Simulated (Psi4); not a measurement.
**C2HBF (SMILES [C]#CBF) at UM05/6-311+G(d) (density fitting)**

What is the vertical ionisation energy of C2HBF at UM05/6-311+G* (density fitting)? 

The results are computed with Psi4 1.11.

2 further runs of the same task are left out: 1 that didn't finish, 1 set aside as unsound or not needed.

### 1 The molecule

C2HBF has 5 atoms, charge 0, and is taken as a doublet. As SMILES, `[C]#CBF`. Geometry: relaxed at GFN2-xTB.

Bond lengths: C1–C2 1.204 Å, C2–B3 1.516 Å, B3–F4 1.306 Å, B3–H5 1.173 Å. Angles: C1–C2–B3 174.9°, C2–B3–F4 119.8°, C2–B3–H5 120.8°, F4–B3–H5 119.4°.

### 2 Energy and one-electron properties at UM05/6-311+G(d) (density fitting)

Contents of c2hbf.inp:

```
memory 1600 mb

molecule {
  0 2
  C      1.058500    -1.069460     1.493050
  C      0.496030    -0.402700     0.663670
  B     -0.283370     0.325850    -0.413980
  F     -1.174790    -0.318040    -1.118520
  H     -0.096370     1.464350    -0.624220
  units angstrom
  symmetry c1
  no_reorient
  no_com
}

set {
  basis     6-311+G*
  reference uks
  scf_type  mem_df
}

e_tot, wfn = energy('m05', return_wfn=True)
oeprop(wfn, 'NO_OCCUPATIONS', 'LOWDIN_CHARGES', 'ESP_AT_NUCLEI')
```

Command:

```bash
$ psi4 -i c2hbf.inp -o c2hbf.out -n 1
```

c2hbf.out:

```text
Psi4 1.11 release

   => Loading Basis Set <=

    Name: 6-311+G*
    Role: ORBITAL
    Keyword: BASIS

         ---------------------------------------------------------
                                   SCF
                              UKS Reference
                        1 Threads,   1525 MiB Core
         ---------------------------------------------------------

  ==> Geometry <==

    Molecular point group: c1
    Full point group: C1

    Geometry (in Angstrom), charge = 0, multiplicity = 2:

       Center              X                  Y                   Z               Mass
    ------------   -----------------  -----------------  -----------------  -----------------
         C            1.058500000000    -1.069460000000     1.493050000000    12.000000000000
         C            0.496030000000    -0.402700000000     0.663670000000    12.000000000000
         B           -0.283370000000     0.325850000000    -0.413980000000    11.009305360000
         F           -1.174790000000    -0.318040000000    -1.118520000000    18.998403162730
         H           -0.096370000000     1.464350000000    -0.624220000000     1.007825032230

  Running in c1 symmetry.

  Rotational constants: A =      0.98509  B =      0.15993  C =      0.13759 [cm^-1]
  Rotational constants: A =  29532.12143  B =   4794.63456  C =   4124.93791 [MHz]
  Nuclear repulsion =   76.928397593442398

  Charge       = 0
  Multiplicity = 2
  Electrons    = 27
  Nalpha       = 14
  Nbeta        = 13

  ==> Algorithm <==

  SCF Algorithm Type is MEM_DF.
  DIIS enabled.
  MOM disabled.
  Fractional occupation disabled.
  Guess Type is SAD.
  Energy threshold   = 1.00e-06
  Density threshold  = 1.00e-06
  Integral threshold = 1.00e-12

  ==> Primary Basis <==

  Basis Set: 6-311+G*
    Blend: 6-311+G*
    Number of shells: 43
    Number of basis functions: 91
    Number of Cartesian functions: 95
    Spherical Harmonics?: true
    Max angular momentum: 2

  ==> DFT Potential <==

   => LibXC <=

    Version 7.1.2

   => Composite Functional: M05 <=

    Deriv               =              1
    GGA                 =           TRUE
    Meta                =           TRUE

    Exchange Hybrid     =           TRUE
    MP2 Hybrid          =          FALSE

   => Exchange Functionals <=

    1.0000   XC_HYB_MGGA_X_M05

   => Exact (HF) Exchange <=

    0.2800               HF

   => Correlation Functionals <=

    1.0000    XC_MGGA_C_M05

   => LibXC Density Thresholds  <==

    XC_MGGA_C_M05:  1.00E-15
    XC_HYB_MGGA_X_M05:  1.00E-15

   => Molecular Quadrature <=

    Radial Scheme          =       TREUTLER
    Pruning Scheme         =           NONE
    Nuclear Scheme         =       TREUTLER

    Blocking Scheme        =         OCTREE
    BS radius alpha        =              1
    Pruning alpha          =              1
    Radial Points          =             75
    Spherical Points       =            302
    Total Points           =         110149
    Total Blocks           =            880
    Max Points             =            256
    Max Functions          =             91
    Weights Tolerance      =       1.00E-15

   => Loading Basis Set <=

    Name: (6-311+G* AUX)
    Role: JKFIT
    Keyword: DF_BASIS_SCF

  ==> Integral Setup <==

  DFHelper Memory: AOs need 0.030 GiB; user supplied 0.505 GiB.
  SCF_SUBTYPE=INCORE selected. In-core MEM_DF algorithm will be used.
  Using in-core AOs.

  ==> MemDFJK: Density-Fitted J/K Matrices <==

    J tasked:                   Yes
    K tasked:                   Yes
    wK tasked:                   No
    Memory [MiB]:               516
    Algorithm:                 Core
    Schwarz Cutoff:           1E-12
    Mask sparsity (%):       1.5940
    Fitting Condition:        1E-10

   => Auxiliary Basis Set <=

  Basis Set: (6-311+G* AUX)
    Blend: HEAVY-AUG-CC-PVTZ-JKFIT
    Number of shells: 130
    Number of basis functions: 446
    Number of Cartesian functions: 559
    Spherical Harmonics?: true
    Max angular momentum: 4

  Cached 100.0% of DFT collocation blocks in 0.613 [GiB].

  Minimum eigenvalue in the overlap matrix is 2.9380925875E-05.
  Reciprocal condition number of the overlap matrix is 4.0520274533E-06.
    Using symmetric orthogonalization.

  ==> Pre-Iterations <==

  SCF Guess: Superposition of Atomic Densities via on-the-fly atomic UHF (no occupation information).

   -------------------------
    Irrep   Nso     Nmo
   -------------------------
     A         91      91
   -------------------------
    Total      91      91
   -------------------------

  ==> Iterations <==

                           Total Energy        Delta E     RMS |[F,P]|

   @DF-UKS iter SAD:  -200.45105462340666   -2.00451e+02   0.00000e+00
   @DF-UKS iter   1:  -201.07904497910664   -6.27990e-01   7.68154e-03 ADIIS/DIIS
   @DF-UKS iter   2:  -200.34550808324823    7.33537e-01   1.44121e-02 ADIIS/DIIS
   @DF-UKS iter   3:  -201.22314296138953   -8.77635e-01   4.07434e-03 ADIIS/DIIS
   @DF-UKS iter   4:  -201.31049141264629   -8.73485e-02   9.50032e-04 ADIIS/DIIS
   @DF-UKS iter   5:  -201.31508569502694   -4.59428e-03   4.37292e-04 ADIIS/DIIS
   @DF-UKS iter   6:  -201.31572711663677   -6.41422e-04   2.06586e-04 ADIIS/DIIS
   @DF-UKS iter   7:  -201.31598299608186   -2.55879e-04   6.56342e-05 DIIS
   @DF-UKS iter   8:  -201.31609815763767   -1.15162e-04   4.14595e-05 DIIS
   @DF-UKS iter   9:  -201.31616295601305   -6.47984e-05   1.75201e-05 DIIS
   @DF-UKS iter  10:  -201.31617560973362   -1.26537e-05   5.05998e-06 DIIS
   @DF-UKS iter  11:  -201.31617634770890   -7.37975e-07   2.70750e-06 DIIS
   @DF-UKS iter  12:  -201.31617663281557   -2.85107e-07   1.79684e-06 DIIS
   @DF-UKS iter  13:  -201.31617688775816   -2.54943e-07   1.02449e-06 DIIS
   @DF-UKS iter  14:  -201.31617700211638   -1.14358e-07   6.55721e-07 DIIS
  Energy and wave function converged.

  ==> Post-Iterations <==

   Electrons on quadrature grid:
      Nalpha   =   14.0000090501 ; deviation = 9.050e-06
      Nbeta    =   13.0000087702 ; deviation = 8.770e-06
      Ntotal   =   27.0000178203 ; deviation = 1.782e-05

   @Spin Contamination Metric:   4.264777239E-02
   @S^2 Expected:                7.500000000E-01
   @S^2 Observed:                7.926477724E-01
   @S   Expected:                5.000000000E-01
   @S   Observed:                5.000000000E-01

    Orbital Energies [Eh]
    ---------------------

    Alpha Occupied:

       1A    -24.769319     2A    -10.287972     3A    -10.232306
       4A     -6.866934     5A     -1.283039     6A     -0.806193
       7A     -0.623162     8A     -0.553765     9A     -0.513716
      10A     -0.503763    11A     -0.420023    12A     -0.376890
      13A     -0.353881    14A     -0.342187

    Alpha Virtual:

      15A     -0.074146    16A     -0.000378    17A      0.018297
      18A      0.040934    19A      0.041548    20A      0.044413
      21A      0.064997    22A      0.095206    23A      0.097194
      24A      0.110970    25A      0.140130    26A      0.143582
      27A      0.157673    28A      0.163189    29A      0.186172
      30A      0.200503    31A      0.244232    32A      0.256745
      33A      0.269560    34A      0.322445    35A      0.347559
      36A      0.381825    37A      0.386129    38A      0.407387
      39A      0.467664    40A      0.490152    41A      0.531204
      42A      0.557441    43A      0.569760    44A      0.587191
      45A      0.650471    46A      0.686043    47A      0.707420
      48A      0.798836    49A      0.840770    50A      0.915780
      51A      0.939272    52A      0.968367    53A      1.080326
      54A      1.137352    55A      1.152586    56A      1.227835
      57A      1.315849    58A      1.323969    59A      1.367485
      60A      1.382572    61A      1.428520    62A      1.529882
      63A      1.577796    64A      1.607811    65A      1.829642
      66A      1.893575    67A      1.947929    68A      1.977138
      69A      2.192097    70A      2.258662    71A      2.416839
      72A      2.573458    73A      2.703529    74A      2.753395
      75A      2.773582    76A      2.954833    77A      2.969208
      78A      3.181064    79A      3.459836    80A      3.779912
      81A      3.831540    82A      3.972356    83A      4.107249
      84A      4.476161    85A      6.288191    86A      6.321340
      87A      6.462124    88A     14.444415    89A     23.227327
      90A     24.606016    91A     66.545826

    Beta Occupied:

       1A    -24.769341     2A    -10.274855     3A    -10.231069
       4A     -6.866433     5A     -1.283169     6A     -0.781290
       7A     -0.615122     8A     -0.542747     9A     -0.513390
      10A     -0.504646    11A     -0.386718    12A     -0.339136
      13A     -0.325146

    Beta Virtual:

      14A     -0.224676    15A     -0.062351    16A      0.008796
      17A      0.024516    18A      0.041612    19A      0.042494
      20A      0.053602    21A      0.090487    22A      0.102252
      23A      0.110278    24A      0.121704    25A      0.142679
      26A      0.147612    27A      0.160155    28A      0.167277
      29A      0.188242    30A      0.207068    31A      0.246879
      32A      0.256069    33A      0.269629    34A      0.319255
      35A      0.345504    36A      0.383434    37A      0.386273
      38A      0.408144    39A      0.467790    40A      0.486287
      41A      0.530469    42A      0.559379    43A      0.573304
      44A      0.588316    45A      0.649955    46A      0.681823
      47A      0.719432    48A      0.795058    49A      0.836630
      50A      0.913427    51A      0.944851    52A      0.984404
      53A      1.079119    54A      1.142611    55A      1.167089
      56A      1.237273    57A      1.309057    58A      1.325766
      59A      1.371657    60A      1.383450    61A      1.463141
      62A      1.553214    63A      1.587944    64A      1.614728
      65A      1.833184    66A      1.906654    67A      1.957366
      68A      1.986149    69A      2.194095    70A      2.260389
      71A      2.410029    72A      2.572460    73A      2.685663
      74A      2.741661    75A      2.762805    76A      2.946506
      77A      2.961469    78A      3.207522    79A      3.455202
      80A      3.779954    81A      3.831334    82A      3.971827
      83A      4.106607    84A      4.475964    85A      6.287078
      86A      6.322841    87A      6.461699    88A     14.442585
      89A     23.230013    90A     24.602821    91A     66.545746

    Final Occupation by Irrep:
              A
    DOCC [    13 ]
    SOCC [     1 ]
    NA   [    14 ]
    NB   [    13 ]

  @DF-UKS Final Energy:  -201.31617700211638

   => Energetics <=

    Nuclear Repulsion Energy =             76.9283975934423978
    One-Electron Energy =                -427.0375797913888505
    Two-Electron Energy =                 167.4950677671352537
    DFT Exchange-Correlation Energy =     -18.7020625713052056
    Empirical Dispersion Energy =           0.0000000000000000
    VV10 Nonlocal Energy =                  0.0000000000000000
    Total Energy =                       -201.3161770021163761

  UHF NO Occupations:
  HONO-2 :   12  A 1.9907076
  HONO-1 :   13  A 1.9885955
  HONO-0 :   14  A 1.0000000
  LUNO+0 :   15  A 0.0114045
  LUNO+1 :   16  A 0.0092924
  LUNO+2 :   17  A 0.0004408
  LUNO+3 :   18  A 0.0002702

Computation Completed

Properties will be evaluated at   0.000000,   0.000000,   0.000000 [a0]

Properties computed using the SCF density matrix

 Multipole Moments:

 ------------------------------------------------------------------------------------
     Multipole            Electronic (a.u.)      Nuclear  (a.u.)        Total (a.u.)
 ------------------------------------------------------------------------------------

 L = 1.  Multiply by 2.5417464519 to convert [e a0] to [Debye]
 Dipole X            :          5.4129881           -5.2140378            0.1989503
 Dipole Y            :         16.4885908          -16.2548950            0.2336958
 Dipole Z            :         -0.2142524            0.3392436            0.1249913
 Magnitude           :                                                    0.3313876

 ------------------------------------------------------------------------------------

	total time  =          9 seconds =       0.15 minutes

Properties will be evaluated at   0.000000,   0.000000,   0.000000 [a0]
OEProp: No title given, name of density matrix used for the following properties is 'SCF alpha density'

 Electrostatic potentials at the nuclear coordinates:
 ---------------------------------------------
   Center     Electrostatic Potential (a.u.)
 ---------------------------------------------
    1  C           -14.726837020867
    2  C           -14.774939106160
    3  B           -11.373352139827
    4  F           -26.581451851383
    5  H            -1.125444239282
 ---------------------------------------------
  Lowdin Charges: (a.u.)
   Center  Symbol    Alpha    Beta     Spin     Total
       1     C     3.48747  2.41454  1.07293  0.09799
       2     C     3.02225  3.10462 -0.08238 -0.12687
       3     B     2.52098  2.51721  0.00377 -0.03818
       4     F     4.50966  4.51029 -0.00064 -0.01995
       5     H     0.45965  0.45334  0.00632  0.08701

  Total alpha = 14.00000, Total beta = 13.00000, Total charge = -0.00000
  Natural Orbital Occupations:

  Alpha Occupations:
  HONO-2 :   12  A    1.000
  HONO-1 :   13  A    1.000
  HONO-0 :   14  A    1.000
  LUNO+0 :   15  A    0.000
  LUNO+1 :   16  A    0.000
  LUNO+2 :   17  A    0.000
  LUNO+3 :   18  A    0.000

  Beta Occupations:
  HONO-2 :   11  A    1.000
  HONO-1 :   12  A    1.000
  HONO-0 :   13  A    1.000
  LUNO+0 :   14  A    0.000
  LUNO+1 :   15  A    0.000
  LUNO+2 :   16  A    0.000
  LUNO+3 :   17  A    0.000

  Total Occupations:
  HONO-2 :   11  A    2.000
  HONO-1 :   12  A    2.000
  HONO-0 :   13  A    2.000
  LUNO+0 :   14  A    1.000
  LUNO+1 :   15  A    0.000
  LUNO+2 :   16  A    0.000
  LUNO+3 :   17  A    0.000

    Psi4 run time: 0:00:08.97
```

Wall time 9.9 s (1 thread of Intel Xeon 6975P-C (Granite Rapids), shared host); peak memory 0.85 GiB.

Atomic charges (e):

```tsv
atom	Löwdin
C1	+0.098
C2	-0.127
B3	-0.038
F4	-0.020
H5	+0.087
```

(Part 1 of 2 ends here.)
